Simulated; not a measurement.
# K3Rb: the cost of one run

Method: DFT PBEsol, scalar-relativistic, plane waves, PAW.

**1. The starting structure**

It takes space group Fm-3m (No. 225, cubic). Conventional cell: a = 10.904 Å, b = 10.904 Å, c = 10.904 Å, α = 90.00°, β = 90.00°, γ = 90.00°.

Coordinates:

```cif
data_structure
_symmetry_space_group_name_H-M 'Fm-3m'
_symmetry_Int_Tables_number 225
_cell_length_a 10.9042
_cell_length_b 10.9042
_cell_length_c 10.9042
_cell_angle_alpha 90.000
_cell_angle_beta 90.000
_cell_angle_gamma 90.000
_cell_volume 1296.53
loop_
_atom_site_label
_atom_site_type_symbol
_atom_site_symmetry_multiplicity
_atom_site_Wyckoff_symbol
_atom_site_fract_x
_atom_site_fract_y
_atom_site_fract_z
_atom_site_occupancy
K1 K 8 c 0.25000 0.75000 0.75000 1
K2 K 4 b 0.50000 0.00000 0.00000 1
Rb1 Rb 4 a 0.00000 0.00000 0.00000 1
```

The structure comes from the Materials Project (structure only).

**2. A change within the space group**

The change: strain xx, yy, zz, yz, xz, xy = +0.8, +0.8, +0.8, +0.0, +0.0, +0.0 %.

Input file input.yaml:

```yaml
crystal:
  lattice:
    - [0.0, 5.4950126934, 5.4950126934]
    - [5.4950126934, 0.0, 5.4950126934]
    - [5.4950126934, 5.4950126934, 0.0]
  atoms:
    - { symbol: K, position: [0.25, 0.25, 0.25] }
    - { symbol: K, position: [0.75, 0.75, 0.75] }
    - { symbol: K, position: [0.5, 0.5, 0.5] }
    - { symbol: Rb, position: [0.0, 0.0, 0.0] }
basis:
  ecutwfc: 420
kpoints:
  mp_grid: { grid: [8, 8, 8] }
hamiltonian:
  xc: pbesol
scf:
  occupations: { method: gaussian, width: 0.1 }
output:
  forces: true
  stress: true
  eigenvalues: true
```

Q: Estimate wall time and peak memory on 1 thread of an x86-64 CPU, shared host.

About 6.7 s, with a peak of 0.68 GiB.
